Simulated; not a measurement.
# CdHg2S3: the cost of one run

Method: DFT PBE, scalar-relativistic, plane waves, PAW.

### Step 1. The structure to begin with

It takes space group I-4m2 (No. 119, tetragonal). Conventional cell: a = 4.125 Å, b = 4.125 Å, c = 17.501 Å, α = 90.00°, β = 90.00°, γ = 90.00°. Around Cd (site symmetry -4m2) lie 4 S at 2.53 Å. Hg (site symmetry 2mm) has 4 S at 2.53 Å as nearest neighbours. S (site symmetry 2mm) has 2 Cd at 2.53 Å and 2 Hg at 2.53 Å as nearest neighbours. Around S (site symmetry -4m2) lie 4 Hg at 2.53 Å.

Coordinates:

```
Cd Hg S
1.0
    -2.06251    2.06251    8.75048
     2.06251   -2.06251    8.75048
     2.06251    2.06251   -8.75048
Cd Hg S
1 2 3
Direct
  0.00000 0.00000 0.00000
  0.66667 0.66667 0.00000
  0.33333 0.33333 0.00000
  0.41667 0.91667 0.50000
  0.08333 0.58333 0.50000
  0.75000 0.25000 0.50000
```

The start is an ordering of an alloy on its end members' structure types: elements ordered on the sites of the CdS type, Cd/Hg on Cd (I-4m2, No. 119).

### Step 2. A first look at the guess

The input, input.yaml:

```yaml
crystal:
  lattice:
    - [-2.06250744, 2.06250744, 8.75047798]
    - [2.06250744, -2.06250744, 8.75047798]
    - [2.06250744, 2.06250744, -8.75047798]
  atoms:
    - { symbol: Cd, position: [0.0, 0.0, 0.0] }
    - { symbol: Hg, position: [0.66666667, 0.66666667, 0.0] }
    - { symbol: Hg, position: [0.33333333, 0.33333333, 0.0] }
    - { symbol: S, position: [0.41666667, 0.91666667, 0.5] }
    - { symbol: S, position: [0.08333333, 0.58333333, 0.5] }
    - { symbol: S, position: [0.75, 0.25, 0.5] }
basis:
  ecutwfc: 420
kpoints:
  mp_grid: { grid: [6, 6, 6] }
hamiltonian:
  xc: pbe
scf:
  occupations: { method: gaussian, width: 0.1 }
  lower_state_search: "off"
output:
  forces: true
  stress: true
  eigenvalues: true
```

Started as:

```console
dft run input.yaml --threads 1 --pin off --max-ram 2560MiB --backend cpu --events-out ev --progress --plain --runs-dir out
```

What time and memory should one allow on 1 thread of Intel Xeon at 2.50GHz (Skylake/Cascade Lake), shared host?

About 25 s, with a peak of 0.47 GiB.
